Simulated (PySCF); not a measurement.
**A workflow on CH2O2Se (SMILES O=C(O)[SeH])**

We compute a structure relaxation (BLYP-D3(BJ)/cc-pV(D+d)Z), then the energy (AM05/def2-TZVP), then attachment energies (EOM-CCSD/pc-0) of CH2O2Se. The job is set up through a Python script.

The results are computed with PySCF 2.14.0.

1 further run of the same task is left out (for a faulty analytic Hessian).

## Step 1: Starting point

The species is CH2O2Se (6 atoms), meant as a singlet with charge 0. SMILES: `O=C(O)[SeH]`. All atoms were displaced at random from a relaxed shape. The run starts from this shape.

Bond lengths: O1–C2 1.242 Å, C2–O3 1.339 Å, C2–Se4 1.943 Å, O3–H5 1.052 Å, Se4–H6 1.418 Å. Angles: O1–C2–O3 125.4°, O1–C2–Se4 128.3°, O3–C2–Se4 105.2°, C2–O3–H5 99.6°, C2–Se4–H6 97.5°.

## Step 2: A geometry optimisation at BLYP-D3(BJ)/cc-pV(D+d)Z (sfX2C, density fitting with def2-universal-jkfit) (run 1)

Contents of mol.xyz:

```xyz
6

O     -0.191549    -0.729686     1.231325
C      0.104911    -0.238358     0.129438
O      1.321570    -0.263624    -0.428401
Se    -0.927105     1.003678    -0.951298
H      1.778756    -0.988728     0.182149
H     -2.031235     1.140039    -0.072537
```

Contents of calc.py:

```python
from pyscf import gto, dft
from pyscf.geomopt.geometric_solver import kernel as optimise

system = gto.M(
    atom='mol.xyz',
    charge=0,
    basis='cc-pv(d+d)z',
    verbose=4,
    max_memory=1860,
)

ks = dft.RKS(system)
ks.xc = 'blyp'
ks = ks.sfx2c1e()
ks = ks.density_fit(auxbasis='def2-universal-jkfit')
ks.disp = 'd3bj'
converged, mol_eq = optimise(ks, maxsteps=100, convergence_set='GAU_TIGHT')
print('converged:', converged)
print(mol_eq.tostring())

ks.reset(mol_eq)
system = mol_eq
ks.kernel()
e_tot = ks.e_tot
print(f'total energy: {e_tot:.8f} hartree')
```

Launch:

```bash
OMP_NUM_THREADS=1 python calc.py
```

Standard output:

```text
PySCF version 2.14.0

[... 73 lines left out ...]
WARN: Mole.unit (angstrom) is changed to Bohr
[... 357 lines left out ...]
converged SCF energy = -2613.33814245531
[... 445 lines left out ...]
converged SCF energy = -2613.33920757296
[... 434 lines left out ...]
converged SCF energy = -2613.33920760999
[... 424 lines left out ...]
converged SCF energy = -2613.33920771449
[... 409 lines left out ...]
converged SCF energy = -2613.33920770956
[... 413 lines left out ...]
converged SCF energy = -2613.33920770574
[... 256 lines left out ...]
converged SCF energy = -2613.33920770388
total energy: -2613.33920770 hartree
```

It took 9.7 min on 1 thread of Arm Neoverse V1, shared host; peak memory 0.76 GiB.

The path in brief:

| step | energy from the first frame kept (eV) | largest force (eV/Å) |
| --- | --- | --- |
| 0 | 0.0000 | 2.9544 |
| 4 | -0.2936 | 0.2260 |
| 8 | -0.2959 | 0.0080 |
| 12 | -0.2959 | 0.0030 |
| 16 | -0.2959 | 0.0032 |
| 20 | -0.2959 | 0.0016 |
| 24 | -0.2959 | 0.0020 |
| 28 | -0.2959 | 0.0025 |
| 32 | -0.2959 | 0.0018 |
| 36 | -0.2959 | 0.0018 |
| 40 | -0.2959 | 0.0020 |
| 44 | -0.2959 | 0.0018 |
| 48 | -0.2959 | 0.0018 |
| 52 | -0.2959 | 0.0019 |
| 56 | -0.2959 | 0.0020 |
| 60 | -0.2959 | 0.0022 |
| 64 | -0.2959 | 0.0018 |
| 68 | -0.2959 | 0.0018 |
| 72 | -0.2959 | 0.0018 |
| 76 | -0.2959 | 0.0021 |
| 79 | -0.2959 | 0.0018 |

After the run. Bond lengths: O1–C2 1.211 Å, C2–O3 1.368 Å, C2–Se4 1.974 Å, O3–H5 0.988 Å, Se4–H6 1.487 Å. Angles: O1–C2–O3 125.8°, O1–C2–Se4 127.3°, O3–C2–Se4 107.0°, C2–O3–H5 105.2°, C2–Se4–H6 90.7°.

## Step 3: A single-point energy at AM05/def2-TZVP (density fitting with def2-universal-jkfit, SS(V)PE dichloromethane) (run 3)

Contents of calc.py:

```python
# O=C(O)[SeH]
from pyscf import gto, dft, solvent

system = gto.M(
    atom=[
    ('O', (-0.261668, -0.666572, 1.218509)),
    ('C', (0.108190, -0.160538, 0.182341)),
    ('O', (1.321567, -0.360100, -0.416469)),
    ('Se', (-0.898895, 1.094383, -0.960508)),
    ('H', (1.802212, -0.989437, 0.174520)),
    ('H', (-2.056735, 1.043505, -0.028427)),
],
    max_memory=1860,
    spin=0,
    verbose=3,
    basis='def2-tzvp',
    charge=0,
)

mf = dft.RKS(system, xc='gga_x_am05,gga_c_am05')
mf = mf.density_fit(auxbasis='def2-universal-jkfit')
mf = mf.PCM()
mf.with_solvent.method = 'SS(V)PE'
mf.with_solvent.eps = 8.93
mf.kernel()

e_tot = mf.e_tot
print('E = %.10f Eh' % e_tot)
```

Launch:

```bash
OMP_NUM_THREADS=1 python calc.py
```

Standard output:

```text
WARN: PCM is an experimental feature. It is still in testing.
Features and APIs may be changed in the future.

converged SCF energy = -2586.91001370434
E = -2586.9100137043 Eh
```

Wall time 45 s (1 thread of Arm Neoverse V1, shared host); peak memory 0.57 GiB.

## Step 4: Attachment energies at EOM-CCSD/pc-0 (root kind ea) (run 4)

Contents of input.py:

```python
# O=C(O)[SeH]
import numpy
from pyscf import gto, scf, cc

system = gto.Mole()
system.atom = [
    ('O', (-0.261668, -0.666572, 1.218509)),
    ('C', (0.108190, -0.160538, 0.182341)),
    ('O', (1.321567, -0.360100, -0.416469)),
    ('Se', (-0.898895, 1.094383, -0.960508)),
    ('H', (1.802212, -0.989437, 0.174520)),
    ('H', (-2.056735, 1.043505, -0.028427)),
]
system.max_memory = 1860
system.basis = 'pc-0'
system.verbose = 4
system.build()

mf = scf.RHF(system)
mf.kernel()

mycc = cc.CCSD(mf, frozen=12)
mycc.kernel()
energy = mycc.e_tot
print(f'total energy: {energy:.8f} hartree')

e, vec = mycc.eaccsd(nroots=3)
roots = numpy.atleast_1d(e) * 27.211386
print('EOM-EA-CCSD roots (eV)')
for i, w in enumerate(roots, 1):
    print('%3d %10.4f' % (i, w))
```

Launch:

```bash
OMP_NUM_THREADS=1 python input.py
```

Standard output:

```text
PySCF version 2.14.0

[... 62 lines left out ...]
converged SCF energy = -2586.17024430418
[... 12 lines left out ...]
Init t2, MP2 energy = -2586.50516285024  E_corr(MP2) -0.334918546064653
[... 12 lines left out ...]
CCSD converged
[... 1 line left out ...]
total energy: -2586.51660488 hartree
[... 1 line left out ...]
******** <class 'pyscf.cc.eom_rccsd.EOMEA'> ********
max_space = 20
max_cycle = 50
conv_tol = 1e-07
partition = None
EOM-CCSD root 0 E = 0.1373993484690038  qpwt = 0.959655  conv = True
EOM-CCSD root 1 E = 0.1648592907287429  qpwt = 0.975935  conv = True
EOM-CCSD root 2 E = 0.1751048304100467  qpwt = 0.977097  conv = True
EOM-EA-CCSD roots (eV)
  1     3.7388
  2     4.4860
  3     4.7648
```

It took 3.6 s on 1 thread of Arm Neoverse V1, shared host; peak memory 0.14 GiB.

## Step 5: Outcome

| quantity | value |
| --- | --- |
| run 1, BLYP-D3(BJ)/cc-pV(D+d)Z: total energy at the end | -2613.33921 Eh |
| run 1, BLYP-D3(BJ)/cc-pV(D+d)Z: dipole moment | 0.83 D |
| run 1, BLYP-D3(BJ)/cc-pV(D+d)Z: HOMO energy | -5.84 eV |
| run 1, BLYP-D3(BJ)/cc-pV(D+d)Z: LUMO energy | -1.02 eV |
| run 1, BLYP-D3(BJ)/cc-pV(D+d)Z: HOMO–LUMO gap | 4.83 eV |
| run 1, BLYP-D3(BJ)/cc-pV(D+d)Z: dispersion energy | -23.59 kJ/mol |
| run 3, AM05/def2-TZVP: total energy | -2586.91001 Eh |
| run 3, AM05/def2-TZVP: dipole moment | 0.92 D |
| run 3, AM05/def2-TZVP: HOMO energy | -6.24 eV |
| run 3, AM05/def2-TZVP: LUMO energy | -1.36 eV |
| run 3, AM05/def2-TZVP: HOMO–LUMO gap | 4.89 eV |
| run 3, AM05/def2-TZVP: solvent term in the energy | -23.9 kJ/mol |
| run 4, EOM-CCSD/pc-0: ground-state or mean-field energy | -2586.51660 Eh |
| run 4, EOM-CCSD/pc-0: dipole moment (Hartree–Fock density) | 1.09 D |
| run 4, EOM-CCSD/pc-0: HOMO energy (Hartree–Fock orbitals) | -9.50 eV |
| run 4, EOM-CCSD/pc-0: LUMO energy (Hartree–Fock orbitals) | 4.32 eV |
| run 4, EOM-CCSD/pc-0: HOMO–LUMO gap (Hartree–Fock orbitals) | 13.81 eV |
| run 4, EOM-CCSD/pc-0: correlation energy (12 core orbitals frozen) | -346.4 mEh |
| run 4, EOM-CCSD/pc-0: T1 diagnostic | 0.014 |
| run 4, EOM-CCSD/pc-0: lowest attachment energy, E(N+1) − E(N) | 3.74 eV |

The optimisation (run 1, BLYP-D3(BJ)/cc-pV(D+d)Z) took 79 steps and changed the energy by -0.296 eV. Mulliken charges (run 3, AM05/def2-TZVP) run from -0.32 on O3 to +0.37 on H5. A positive attachment energy means an unbound electron; such a root is set by the basis. Mulliken charges (run 4, EOM-CCSD/pc-0) of the mean-field density run from -0.52 on O3 to +0.37 on H5; they depend strongly on the basis.
